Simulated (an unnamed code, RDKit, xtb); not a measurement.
**C5H12BP: which of the isomers drawn lies lowest?**

Which of a sample of isomers of C5H12BP is the most stable in the gas at 298.15 K, and what are its properties? The sample is small against all isomers, and the most stable one of this formula need not be in it.

Plan: many cheap relaxations first (GFN2-xTB), then density-functional screening, relaxation at PBE0-D3(BJ)/def2-SVP, vibrations (at GFN2-xTB) and a final energy. The numbers are computed, not measured.

1 further run of the same task is left out (set aside as unsound or not needed).

**1. Candidates**

Isomers were taken from a list of plausible structures; this is a sample, not all of them. That gives 14 candidates.

```tsv
label	SMILES	spin
c022	[BH3-][P@@H+]1CC=C(C)C1	singlet
c119	C=C[C@H](C)CBP	singlet
c121	C[C@@H]1CCCB1P	singlet
c206	C=C(C)/C=C/[BH2-][P@H3+]	singlet
c239	CB(C)[P@@]1C[C@H]1C	singlet
c374	[BH3-][P+]1(CC=C)CC1	singlet
c393	C[B-](C)(C)[PH+]1C=C1	singlet
c465	[BH3-][P@H+](C#CC)CC	singlet
c611	CC1=C[C@@H]([BH2-][P@H3+])C1	singlet
c619	[BH3-][P+](C)(C=C)C=C	singlet
c686	CC/C=C(/C)BP	singlet
c727	[P@H3+][BH2-]/C=C\C1CC1	singlet
c908	[BH3-][P+]1(C(=C)C)CC1	singlet
c911	C=C[P@](C)B(C)C	singlet
```

Candidates are built by distance geometry, with a force field where one applies, in up to four conformers (letters a to d).

**2. Cheap relaxation of all starts**

All 39 starts are relaxed the same way. One of them, c022a (taken from a list of plausible isomers, embedded by distance geometry and UFF), in full:

start.xyz

```xyz
19
c022a
C     -0.940482    -0.602168     1.196013
C      0.259810     0.201472     1.126914
C      0.593030     0.791096    -0.043983
C      1.849636     1.639893    -0.175154
C     -0.318018     0.548131    -1.219411
B     -3.267422     0.358109    -0.569234
P     -1.577989    -0.498512    -0.553802
H     -3.197905     1.435576    -0.039439
H     -4.126080    -0.306313     0.020201
H     -3.654882     0.566940    -1.694821
H     -1.618732    -1.765900    -1.126456
H     -1.667058    -0.180482     1.891050
H     -0.698260    -1.655573     1.420064
H      0.896960     0.378363     2.044734
H      2.680598     1.039974     0.089089
H      1.769239     2.489013     0.476817
H      1.973485     2.011050    -1.207020
H      0.266468    -0.031733    -1.982507
H     -0.690799     1.485541    -1.566179
```

Launch:

```console
$ xtb start.xyz --gfn 2 --opt
```

The log of the run, cut to the lines that bear on the results:

```text
* xtb version 6.7.1
[...]
          :  # basis functions                  46          :
[...]
          :  # electrons                        40          :
[...]
          :  Hamiltonian                  GFN2-xTB          :
[...]
          :  net charge                          0          :
          :  unpaired electrons                  0          :
[...]
   *** convergence criteria satisfied after 12 iterations ***
[...]
   *** GEOMETRY OPTIMIZATION CONVERGED AFTER 33 ITERATIONS ***
[...]
   *** convergence criteria satisfied after 3 iterations ***
[...]
         ::                     SUMMARY                     ::
         :::::::::::::::::::::::::::::::::::::::::::::::::::::
         :: total energy             -20.565428593840 Eh    ::
         :: gradient norm              0.000595893790 Eh/a0 ::
         :: HOMO-LUMO gap              4.373079392890 eV    ::
         ::.................................................::
         :: SCC energy               -20.865196848978 Eh    ::
         :: -> isotropic ES            0.039182532348 Eh    ::
         :: -> anisotropic ES          0.008641855710 Eh    ::
         :: -> anisotropic XC          0.012147056191 Eh    ::
         :: -> dispersion             -0.014574015251 Eh    ::
         :: repulsion energy           0.299768255137 Eh    ::
         :: add. restraining           0.000000000000 Eh    ::
         :: total charge              -0.000000000000 e     ::
         :::::::::::::::::::::::::::::::::::::::::::::::::::::
[...]
        20        2.0000           -0.3770134             -10.2591 (HOMO)
        21                         -0.2163057              -5.8860 (LUMO)
[...]
     #   Z          covCN         q      C6AA      α(0)
     1   6          3.764    -0.061    21.717     6.642
     2   6          3.090    -0.054    29.243     8.864
     3   6          3.119     0.009    27.638     8.611
     4   6          3.756    -0.110    22.656     6.787
     5   6          3.768    -0.067    21.826     6.658
     6   5          3.744     0.155    20.003     7.221
     7  15          4.142     0.031   158.870    22.642
     8   1          0.930    -0.125     6.537     3.998
     9   1          0.932    -0.127     6.613     4.021
    10   1          0.932    -0.127     6.614     4.021
    11   1          0.977     0.036     2.494     2.468
    12   1          0.925     0.065     2.137     2.286
    13   1          0.925     0.061     2.191     2.315
    14   1          0.926     0.038     2.476     2.461
[...]
molecular dipole:
                 x           y           z       tot (Debye)
 q only:        1.567       0.019       0.232
   full:        1.890      -0.012       0.291       4.861
molecular quadrupole (traceless):
[...]
          | TOTAL ENERGY              -20.565428593840 Eh   |
          | GRADIENT NORM               0.000595893790 Eh/α |
          | HOMO-LUMO GAP               4.373079392890 eV   |
           -------------------------------------------------
[...]
```

**3. What the search left**

39 of the 39 relaxations converged; 7 ended on a minimum already found. 32 distinct structures remain, the lowest 22 here:

```tsv
label	start	SMILES after	spin	energy (kcal/mol)
c022a	drawn	[BH3-][P@@H+]1CC=C(C)C1	singlet	0.0
c121a	drawn	C[C@@H]1CCCB1P	singlet	4.4
c121b	drawn	C[C@@H]1CCCB1P	singlet	5.1
c686a	drawn	CC/C=C(/C)BP	singlet	21.0
c686b	drawn	CC/C=C(/C)BP	singlet	21.0
c686c	drawn	CC/C=C(/C)BP	singlet	22.7
c239a	drawn	CB(C)[P@@]1C[C@H]1C	singlet	25.7
c239b	drawn	CB(C)[P@@]1C[C@H]1C	singlet	25.9
c119b	drawn	C=C[C@H](C)CBP	singlet	26.5
c119c	drawn	C=C[C@H](C)CBP	singlet	27.5
c119d	drawn	C=C[C@H](C)CBP	singlet	28.2
c119a	drawn	C=C[C@H](C)CBP	singlet	28.4
c611d	drawn	CC1=C[C@@H]([BH2-][P@H3+])C1	singlet	30.4
c465a	drawn	[BH3-][P@H+](C#CC)CC	singlet	31.0
c465c	drawn	[BH3-][P@H+](C#CC)CC	singlet	31.4
c465b	drawn	[BH3-][P@H+](C#CC)CC	singlet	31.4
c611a	drawn	CC1=C[C@@H]([BH2-][P@H3+])C1	singlet	33.4
c611b	drawn	CC1=C[C@@H]([BH2-][P@H3+])C1	singlet	33.4
c908a	drawn	[BH3-][P+]1(C(=C)C)CC1	singlet	33.5
c911d	drawn	C=C[P@](C)B(C)C	singlet	33.5
c374b	drawn	[BH3-][P+]1(CC=C)CC1	singlet	36.1
c374d	drawn	[BH3-][P+]1(CC=C)CC1	singlet	36.3
```

**4. Second filter: single points**

A choice of the minima (the low ones first, few conformers of a pattern, up to a cap) and the lowest that fell apart get a single point at r2SCAN-D4/def2-SVP on the tight-binding geometry, and one at HF/STO-3G for comparison. The lowest singlets are also tried as triplets at the same geometry (label ending in t). Within 30 kcal/mol but not screened, among others: c686c, c119d, c119a. The first, c022a:

input.yaml

```yaml
crystal:
  periodic: [false, false, false]
  atoms:
    - {symbol: C, position_ang: [-0.981517, -0.476468, 1.213950]}
    - {symbol: C, position_ang: [0.408112, 0.078923, 1.107635]}
    - {symbol: C, position_ang: [0.706944, 0.771664, 0.018095]}
    - {symbol: C, position_ang: [2.010193, 1.438752, -0.268729]}
    - {symbol: C, position_ang: [-0.403693, 0.912571, -0.992266]}
    - {symbol: B, position_ang: [-3.536010, 0.163213, -0.687357]}
    - {symbol: P, position_ang: [-1.691590, -0.305077, -0.481804]}
    - {symbol: H, position_ang: [-3.606107, 1.182346, -0.066249]}
    - {symbol: H, position_ang: [-4.161365, -0.729620, -0.211385]}
    - {symbol: H, position_ang: [-3.709464, 0.304652, -1.856233]}
    - {symbol: H, position_ang: [-1.136571, -1.453620, -1.059865]}
    - {symbol: H, position_ang: [-1.586229, 0.111364, 1.914042]}
    - {symbol: H, position_ang: [-0.999786, -1.513910, 1.556462]}
    - {symbol: H, position_ang: [1.099281, -0.077402, 1.921351]}
    - {symbol: H, position_ang: [2.718038, 1.271425, 0.538931]}
    - {symbol: H, position_ang: [1.863200, 2.512086, -0.391047]}
    - {symbol: H, position_ang: [2.436680, 1.056232, -1.196257]}
    - {symbol: H, position_ang: [-0.064928, 0.737618, -2.016250]}
    - {symbol: H, position_ang: [-0.833589, 1.919728, -0.956147]}
basis:
  gaussian: {orbitals: def2-SVP}
hamiltonian: {xc: r2scan, dispersion: d4}
scf: {lower_state_search: off}
```

Launch:

```console
$ dft run input.yaml --threads 4 --pin off --max-ram 7830MiB --events-out events.jsonl --progress --plain --runs-dir runs
```

The log of the run, cut to the lines that bear on the results:

```text
Warning: RAYON_NUM_THREADS=4 ignored (pool sized by the plan → 4); use --threads N
Functional definition: r2SCAN
  name "r2SCAN"
[...]
1847 factors; their error is unknown
[...]
mean field -15333.58704489 eV, -563.4989304212 hartree, gradient 6.3e-6 eV, S^2 0.000000; 0 other end points of the search recorded, 0 dependent functions left out
reference -15333.58705827 eV, -563.4989309128 hartree; 31, 31 occupied and 131, 131 virtual orbitals, 1847 factors
Total energy: -15333.72058909 eV, -563.5038380800 hartree
Checks for a lower state left out: stability, starts, cluster_reference, orbital_swaps, neighbouring_geometries, increment
```

Run time: 2.2 s. Hardware: 4 threads of Arm Neoverse V1, shared host; peak memory 0.23 GiB.

Relative energies in kcal/mol, each column from its lowest structure that stays in one piece:

```tsv
label	SMILES	spin	GFN2-xTB	HF/STO-3G	r2SCAN-D4/def2-SVP
c121a	C[C@@H]1CCCB1P	singlet	4.4	0.0	0.0
c121b	C[C@@H]1CCCB1P	singlet	5.1	0.8	1.1
c239a	CB(C)[P@@]1C[C@H]1C	singlet	25.7	30.3	11.3
c239b	CB(C)[P@@]1C[C@H]1C	singlet	25.9	30.5	11.4
c022a	[BH3-][P@@H+]1CC=C(C)C1	singlet	0.0	30.5	15.3
c686a	CC/C=C(/C)BP	singlet	21.0	47.0	22.6
c686b	CC/C=C(/C)BP	singlet	21.0	47.1	23.0
c119b	C=C[C@H](C)CBP	singlet	26.5	55.5	29.7
c119c	C=C[C@H](C)CBP	singlet	27.5	56.7	29.8
c393a	C1=CP1.CB(C)C	singlet	71.9	100.5	55.4
c239at	CB(C)[P@@]1C[C@H]1C	triplet	–	–	89.6
c121at	C[C@@H]1CCCB1P	triplet	–	–	94.5
```

Measured from c121a, GFN2-xTB misplaces c022a by 20 kcal/mol against r2SCAN-D4/def2-SVP, so minima dropped on its energies alone could hide the lowest isomer.

**5. Refinement at PBE0-D3(BJ)/def2-SVP**

3 candidates are relaxed at PBE0-D3(BJ)/def2-SVP (chosen among the lowest in one piece, one conformer a pattern). The first, c121a:

input.yaml

```yaml
crystal:
  periodic: [false, false, false]
  atoms:
    - {symbol: C, position_ang: [1.253375, -0.414915, 0.289548]}
    - {symbol: C, position_ang: [0.371725, -0.261732, -0.949729]}
    - {symbol: C, position_ang: [0.470945, 1.134990, -1.594444]}
    - {symbol: C, position_ang: [-0.781657, 1.268754, -2.461108]}
    - {symbol: C, position_ang: [-1.910598, 0.631365, -1.632784]}
    - {symbol: B, position_ang: [-1.191386, -0.478440, -0.769078]}
    - {symbol: P, position_ang: [-2.009591, -1.663534, 0.432817]}
    - {symbol: H, position_ang: [0.961984, 0.305864, 1.050937]}
    - {symbol: H, position_ang: [1.147284, -1.413627, 0.711019]}
    - {symbol: H, position_ang: [2.302068, -0.251929, 0.046377]}
    - {symbol: H, position_ang: [0.720395, -0.992067, -1.694480]}
    - {symbol: H, position_ang: [0.451954, 1.890899, -0.806301]}
    - {symbol: H, position_ang: [1.387560, 1.267940, -2.169827]}
    - {symbol: H, position_ang: [-0.647016, 0.702405, -3.385145]}
    - {symbol: H, position_ang: [-0.988526, 2.305441, -2.727881]}
    - {symbol: H, position_ang: [-2.326281, 1.381142, -0.951334]}
    - {symbol: H, position_ang: [-2.742615, 0.308319, -2.260614]}
    - {symbol: H, position_ang: [-1.215266, -2.773255, 0.214248]}
    - {symbol: H, position_ang: [-3.048759, -2.104352, -0.364464]}
basis:
  gaussian:
    orbitals: def2-SVP
relax:
  f_tol: 0.006
scf:
  lower_state_search: off
hamiltonian:
  xc: {name: PBE0}
  dispersion: d3bj
```

Launch:

```console
$ dft run input.yaml --threads 4 --pin off --max-ram 7830MiB --events-out events.jsonl --progress --plain --runs-dir runs
```

The log of the run:

```text
Warning: RAYON_NUM_THREADS=4 ignored (pool sized by the plan → 4); use --threads N
The last accepted step is kept in runs//last_step.txt (removed where the run ends without a failure and the disk answers)
Functional definition: PBE0
  name "PBE0"
  parameter a = 0.25
  parameter kappa = 0.804
  parameter beta = 0.06672455060314922
  exchange = (1 - a)*pbe_x(kappa = kappa, mu = beta*pi^2/3) + a*exact_x
  correlation = pbe_c(beta = beta)
these checks for a lower state are left out or cut short: stability, starts, cluster_reference, orbital_swaps, neighbouring_geometries, increment
1838 factors; integrals over basis functions are off by at most 3.2e-4 eV
mean field evaluation 1: about -15317.3959 eV, gradient 6.3e1 eV
mean field evaluation 2: about -15310.9552 eV, gradient 8.0e1 eV
mean field evaluation 4: about -15327.8641 eV, gradient 3.3e0 eV
mean field evaluation 8: about -15327.9379 eV, gradient 1.0e-1 eV
mean field evaluation 16: about -15327.9379 eV, gradient 1.2e-5 eV
mean field -15327.93794897 eV, -563.2913299752 hartree, gradient 5.4e-6 eV, S^2 0.000000; 0 other end points of the search recorded, 0 dependent functions left out
the calculation of the forces begins
reference -15327.93797932 eV, -563.2913310905 hartree; 31, 31 occupied and 131, 131 virtual orbitals, 1838 factors
relax step   1: F+E_penalty+E_count = -15328.38268315 eV  Δ(F+E_penalty+E_count) = +0.000e0 eV  max|allowed force component| = 8.614e-1 eV/Å  Δτ_max = 0.0000 Å  (16 SCF iters, accepted)
these checks for a lower state are left out or cut short: stability, starts, cluster_reference, orbital_swaps, neighbouring_geometries, increment
1838 factors; integrals over basis functions are off by at most 3.3e-4 eV
mean field -15328.04581781 eV, -563.2952940820 hartree, gradient 1.8e-6 eV, S^2 0.000000; 0 other end points of the search recorded, 0 dependent functions left out
the calculation of the forces begins
reference -15328.04584828 eV, -563.2952952017 hartree; 31, 31 occupied and 131, 131 virtual orbitals, 1838 factors
relax step   2: F+E_penalty+E_count = -15328.48849998 eV  Δ(F+E_penalty+E_count) = -1.058e-1 eV  max|allowed force component| = 2.942e-1 eV/Å  Δτ_max = 0.0601 Å  (19 SCF iters, accepted)
these checks for a lower state are left out or cut short: stability, starts, cluster_reference, orbital_swaps, neighbouring_geometries, increment
1838 factors; integrals over basis functions are off by at most 3.3e-4 eV
mean field evaluation 32: about -15328.0615 eV, gradient 1.4e-6 eV
mean field -15328.06152128 eV, -563.2958711738 hartree, gradient 1.4e-6 eV, S^2 0.000000; 0 other end points of the search recorded, 0 dependent functions left out
the calculation of the forces begins
reference -15328.06155176 eV, -563.2958722940 hartree; 31, 31 occupied and 131, 131 virtual orbitals, 1838 factors
relax step   3: F+E_penalty+E_count = -15328.50322811 eV  Δ(F+E_penalty+E_count) = -1.473e-2 eV  max|allowed force component| = 1.856e-1 eV/Å  Δτ_max = 0.0405 Å  (20 SCF iters, accepted)
[... 5 lines left out ...]
relax step   4: F+E_penalty+E_count = -15328.41938690 eV  Δ(F+E_penalty+E_count) = +8.384e-2 eV  max|allowed force component| = 1.134e0 eV/Å  Δτ_max = 0.0698 Å  (19 SCF iters, rejected (line search))
[... 5 lines left out ...]
relax step   5: F+E_penalty+E_count = -15328.50636477 eV  Δ(F+E_penalty+E_count) = -3.137e-3 eV  max|allowed force component| = 1.248e-1 eV/Å  Δτ_max = 0.0349 Å  (19 SCF iters, accepted)
[... 5 lines left out ...]
relax step   6: F+E_penalty+E_count = -15328.50885912 eV  Δ(F+E_penalty+E_count) = -2.494e-3 eV  max|allowed force component| = 6.561e-2 eV/Å  Δτ_max = 0.0312 Å  (20 SCF iters, accepted)
[... 5 lines left out ...]
relax step   7: F+E_penalty+E_count = -15328.50924479 eV  Δ(F+E_penalty+E_count) = -3.857e-4 eV  max|allowed force component| = 2.793e-2 eV/Å  Δτ_max = 0.0142 Å  (13 SCF iters, accepted)
[... 6 lines left out ...]
relax step   8: F+E_penalty+E_count = -15328.50895317 eV  Δ(F+E_penalty+E_count) = +2.916e-4 eV  max|allowed force component| = 6.898e-2 eV/Å  Δτ_max = 0.0115 Å  (13 SCF iters, rejected (line search))
these checks for a lower state are left out or cut short: stability, starts, cluster_reference, orbital_swaps, neighbouring_geometries, increment
1838 factors; integrals over basis functions are off by at most 3.3e-4 eV
mean field -15328.06727952 eV, -563.2960827850 hartree, gradient 1.5e-6 eV, S^2 0.000000; 0 other end points of the search recorded, 0 dependent functions left out
the calculation of the forces begins
reference -15328.06730989 eV, -563.2960839013 hartree; 31, 31 occupied and 131, 131 virtual orbitals, 1838 factors
relax step   9: F+E_penalty+E_count = -15328.50933119 eV  Δ(F+E_penalty+E_count) = -8.639e-5 eV  max|allowed force component| = 4.652e-3 eV/Å  Δτ_max = 0.0055 Å  (13 SCF iters, accepted)
Total energy: -15328.50936156 eV, -563.3123290006 hartree
Atom 0 at     1.274014    -0.446682     0.282616 Å, force     0.000921    -0.000321    -0.001997 eV/Å
Atom 1 at     0.356855    -0.210611    -0.906452 Å, force    -0.001294     0.000143     0.003588 eV/Å
Atom 2 at     0.452750     1.170691    -1.577073 Å, force    -0.001827    -0.001168     0.001768 eV/Å
Atom 3 at    -0.771424     1.264641    -2.487378 Å, force     0.001581     0.000217    -0.000051 eV/Å
Atom 4 at    -1.914925     0.638412    -1.674189 Å, force    -0.002409    -0.000837     0.002092 eV/Å
Atom 5 at    -1.199769    -0.444336    -0.780936 Å, force     0.004292     0.000887    -0.000245 eV/Å
Atom 6 at    -2.036427    -1.653033     0.418146 Å, force    -0.000195    -0.000478    -0.004652 eV/Å
Atom 7 at     1.041520     0.250897     1.103421 Å, force     0.000292     0.000333    -0.000258 eV/Å
Atom 8 at     1.170674    -1.467640     0.682357 Å, force    -0.000578     0.000058    -0.000535 eV/Å
Atom 9 at     2.334309    -0.301319     0.019598 Å, force     0.000051    -0.000268    -0.000547 eV/Å
Atom 10 at     0.598063    -0.963895    -1.694377 Å, force    -0.001132     0.000169    -0.000601 eV/Å
Atom 11 at     0.395841     1.951817    -0.796418 Å, force     0.000436    -0.000005     0.000508 eV/Å
Atom 12 at     1.403819     1.329444    -2.112041 Å, force     0.000451     0.000043    -0.000211 eV/Å
Atom 13 at    -0.596841     0.665112    -3.398122 Å, force     0.000133    -0.000409    -0.000066 eV/Å
Atom 14 at    -0.978980     2.292910    -2.823489 Å, force    -0.000302    -0.000535     0.000432 eV/Å
Atom 15 at    -2.298172     1.381100    -0.942528 Å, force    -0.001439    -0.000205    -0.001615 eV/Å
Atom 16 at    -2.791625     0.320607    -2.259285 Å, force     0.000596    -0.000470    -0.000165 eV/Å
Atom 17 at    -1.154261    -2.765486     0.323547 Å, force    -0.000933     0.001610     0.001282 eV/Å
Atom 18 at    -3.079825    -2.169363    -0.399638 Å, force     0.001354     0.001236     0.001275 eV/Å
Dipole moment:     0.075267     0.005374    -0.209154 e Å
Checks for a lower state left out: stability, starts, cluster_reference, orbital_swaps, neighbouring_geometries, increment
```

It took 27 s on 4 threads of Arm Neoverse V1, shared host; peak memory 0.46 GiB.

Energy change by step (eV): 0.0000, -0.1058, -0.1205, -0.0367, -0.1237, -0.1262, -0.1266, -0.1263, -0.1266.

After the run. Some bond lengths: C1–C2 1.520 Å, C2–C3 1.538 Å, C3–C4 1.528 Å, C4–C5 1.537 Å, C2–B6 1.579 Å, C5–B6 1.575 Å, B6–P7 1.897 Å, C1–H8 1.102 Å, C1–H9 1.101 Å, C1–H10 1.102 Å, C2–H11 1.116 Å, C3–H12 1.106 Å, C3–H13 1.103 Å, C4–H14 1.104 Å, C4–H15 1.102 Å, C5–H16 1.111 Å. Some angles: C1–C2–C3 116.3°, C1–C2–B6 120.6°, C3–C2–B6 103.2°, C2–C3–C4 105.4°, C3–C4–C5 104.8°, C4–C5–B6 104.0°, C2–B6–C5 107.5°, C2–B6–P7 125.4°, C5–B6–P7 126.6°, C1–C2–H11 108.5°.

**6. The relaxed candidates**

```tsv
label	spin	r2SCAN-D4/def2-SVP (kcal/mol)	PBE0-D3(BJ)/def2-SVP, relaxed (kcal/mol)	time
c121a	singlet	0.0	0.0	27 s
c239a	singlet	11.3	14.5	49 s
c022a	singlet	15.3	16.4	31 s
```

c121a: Some bond lengths: C1–C2 1.520 Å, C2–C3 1.538 Å, C3–C4 1.528 Å, C4–C5 1.537 Å, C2–B6 1.579 Å, C5–B6 1.575 Å, B6–P7 1.897 Å, C1–H8 1.102 Å, C1–H9 1.101 Å, C1–H10 1.102 Å, C2–H11 1.116 Å, C3–H12 1.106 Å, C3–H13 1.103 Å, C4–H14 1.104 Å, C4–H15 1.102 Å, C5–H16 1.111 Å. Some angles: C1–C2–C3 116.3°, C1–C2–B6 120.6°, C3–C2–B6 103.2°, C2–C3–C4 105.4°, C3–C4–C5 104.8°, C4–C5–B6 104.0°, C2–B6–C5 107.5°, C2–B6–P7 125.4°, C5–B6–P7 126.6°, C1–C2–H11 108.5°.

c239a: Some bond lengths: C3–C4 1.502 Å, C4–C5 1.506 Å, C1–B6 1.568 Å, C2–B6 1.569 Å, C3–P7 1.854 Å, C4–P7 1.866 Å, B6–P7 1.939 Å, C1–H8 1.100 Å, C1–H9 1.102 Å, C1–H10 1.109 Å, C2–H11 1.100 Å, C2–H12 1.102 Å, C2–H13 1.109 Å, C3–H14 1.096 Å, C3–H15 1.095 Å, C4–H16 1.097 Å. Some angles: C3–C4–C5 120.2°, C3–C4–P7 65.8°, C5–C4–P7 123.1°, C4–C3–P7 66.6°, C1–B6–C2 120.9°, C1–B6–P7 121.6°, C2–B6–P7 117.3°, C3–P7–C4 47.6°, C3–P7–B6 102.7°, C4–P7–B6 101.1°.

c022a: Some bond lengths: C1–C2 1.501 Å, C2–C3 1.342 Å, C3–C4 1.492 Å, C3–C5 1.510 Å, C1–P7 1.844 Å, C5–P7 1.842 Å, B6–P7 1.906 Å, B6–H8 1.226 Å, B6–H9 1.222 Å, B6–H10 1.222 Å, P7–H11 1.419 Å, C1–H12 1.104 Å, C1–H13 1.101 Å, C2–H14 1.094 Å, C4–H15 1.099 Å, C4–H16 1.103 Å. Some angles: C1–C2–C3 118.0°, C2–C1–P7 104.3°, C2–C3–C4 125.4°, C2–C3–C5 115.7°, C4–C3–C5 118.9°, C3–C5–P7 105.2°, C1–P7–C5 94.3°, C1–P7–B6 119.1°, C5–P7–B6 119.0°, C1–C2–H14 120.1°.

(Continued in part 2 of 2.)
